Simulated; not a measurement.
# In2O3: a point defect seen from the nuclei (Sb on an O site)

Computed with an electronic-structure code (DFT, PBE, plane-wave PAW, default files, scalar-relativistic, as far as a step names no other, unless a step's input says otherwise).

## 1. The starting structure

The structure is monoclinic, space group C2 (No. 5). The conventional cell has a = 11.564 Å, b = 10.974 Å, c = 7.971 Å, α = 90.00°, β = 94.13°, γ = 90.00°. Around In (site symmetry 1) lie 6 O at 2.12 to 2.26 Å. In (site symmetry 1) is surrounded by 5 O at 2.12 to 2.26 Å and 1 Sb at 2.26 Å. Around In (site symmetry 1) lie 5 O at 2.12 to 2.26 Å and 1 Sb at 2.12 Å.

Structure file:

```
In Sb O
1.0
    -5.48700   -3.16792    4.83667
     5.48700   -3.16792    4.83667
     0.00000    6.33584    4.83667
In Sb O
16 1 23
Cartesian
  0.0000 0.0000 5.1846
  0.0000 -3.1679 10.0212
  -2.7435 1.5840 10.0212
  2.7435 1.5840 10.0212
  0.0000 0.0000 2.0704
  0.0000 -3.1679 6.9071
  -2.7435 1.5840 6.9071
  2.7435 1.5840 6.9071
  0.0000 0.0000 9.3254
  0.0000 3.1679 4.4888
  2.7435 -1.5840 4.4888
  -2.7435 -1.5840 4.4888
  0.0000 0.0000 12.4396
  0.0000 3.1679 7.6029
  2.7435 -1.5840 7.6029
  -2.7435 -1.5840 7.6029
  -1.1084 1.5840 8.4642
  4.3786 1.5840 8.4642
  1.6351 0.0000 3.6275
  1.6351 -3.1679 8.4642
  -0.8176 -1.7519 8.4642
  -0.8176 1.4161 3.6275
  1.9259 3.0000 8.4642
  -3.5611 3.0000 8.4642
  1.9259 0.1679 8.4642
  -3.5611 0.1679 8.4642
  -0.8176 -4.5840 8.4642
  -0.8176 -1.4161 3.6275
  1.1084 -1.5840 6.0458
  -4.3786 -1.5840 6.0458
  -1.6351 0.0000 10.8825
  -1.6351 3.1679 6.0458
  0.8176 1.7519 6.0458
  0.8176 -1.4161 10.8825
  -1.9259 -3.0000 6.0458
  3.5611 -3.0000 6.0458
  -1.9259 -0.1679 6.0458
  3.5611 -0.1679 6.0458
  0.8176 4.5840 6.0458
  0.8176 1.4161 10.8825
```

Atom 17 is the impurity.

## 2. Single point at the given positions

Input file input.yaml:

```yaml
crystal:
  lattice:
    - [-5.487, -3.167920927, 4.8366666667]
    - [5.487, -3.167920927, 4.8366666667]
    - [0.0, 6.335841854, 4.8366666667]
  atoms:
    - { symbol: In, position: [0.35731, 0.35731, 0.35731] }
    - { symbol: In, position: [0.85731, 0.85731, 0.35731] }
    - { symbol: In, position: [0.85731, 0.35731, 0.85731] }
    - { symbol: In, position: [0.35731, 0.85731, 0.85731] }
    - { symbol: In, position: [0.14269, 0.14269, 0.14269] }
    - { symbol: In, position: [0.64269, 0.64269, 0.14269] }
    - { symbol: In, position: [0.64269, 0.14269, 0.64269] }
    - { symbol: In, position: [0.14269, 0.64269, 0.64269] }
    - { symbol: In, position: [0.64269, 0.64269, 0.64269] }
    - { symbol: In, position: [0.14269, 0.14269, 0.64269] }
    - { symbol: In, position: [0.14269, 0.64269, 0.14269] }
    - { symbol: In, position: [0.64269, 0.14269, 0.14269] }
    - { symbol: In, position: [0.85731, 0.85731, 0.85731] }
    - { symbol: In, position: [0.35731, 0.35731, 0.85731] }
    - { symbol: In, position: [0.35731, 0.85731, 0.35731] }
    - { symbol: In, position: [0.85731, 0.35731, 0.35731] }
    - { symbol: Sb, position: [0.601, 0.399, 0.75] }
    - { symbol: O, position: [0.101, 0.899, 0.75] }
    - { symbol: O, position: [0.101, 0.399, 0.25] }
    - { symbol: O, position: [0.601, 0.899, 0.25] }
    - { symbol: O, position: [0.75, 0.601, 0.399] }
    - { symbol: O, position: [0.25, 0.101, 0.399] }
    - { symbol: O, position: [0.25, 0.601, 0.899] }
    - { symbol: O, position: [0.75, 0.101, 0.899] }
    - { symbol: O, position: [0.399, 0.75, 0.601] }
    - { symbol: O, position: [0.899, 0.25, 0.601] }
    - { symbol: O, position: [0.899, 0.75, 0.101] }
    - { symbol: O, position: [0.399, 0.25, 0.101] }
    - { symbol: O, position: [0.399, 0.601, 0.25] }
    - { symbol: O, position: [0.899, 0.101, 0.25] }
    - { symbol: O, position: [0.899, 0.601, 0.75] }
    - { symbol: O, position: [0.399, 0.101, 0.75] }
    - { symbol: O, position: [0.25, 0.399, 0.601] }
    - { symbol: O, position: [0.75, 0.899, 0.601] }
    - { symbol: O, position: [0.75, 0.399, 0.101] }
    - { symbol: O, position: [0.25, 0.899, 0.101] }
    - { symbol: O, position: [0.601, 0.25, 0.399] }
    - { symbol: O, position: [0.101, 0.75, 0.399] }
    - { symbol: O, position: [0.101, 0.25, 0.899] }
    - { symbol: O, position: [0.601, 0.75, 0.899] }
total_charge: -1
kpoints:
  mp_grid: { grid: [3, 3, 3] }
scf:
  occupations: { method: fermi_dirac, width: 0.01 }
hamiltonian:
  xc: pbe
  pseudopotentials: { kind: paw }
output:
  forces: true
  stress: true
  populations: true
  efg:
    quadrupole_moments_barn: { In: 0.772, Sb: -0.543, O: -0.02558 }
    contact_densities: true
```

Command:

```bash
$ dft run input.yaml --threads 4 --pin off --max-ram 8192MiB --backend cpu --events-out ev --progress --plain --runs-dir out
```

What time and memory should one allow on 4 threads of Intel Xeon Platinum 8259CL at 2.50GHz (Skylake/Cascade Lake), shared host?

About 56 s, with a peak of 2.7 GiB.
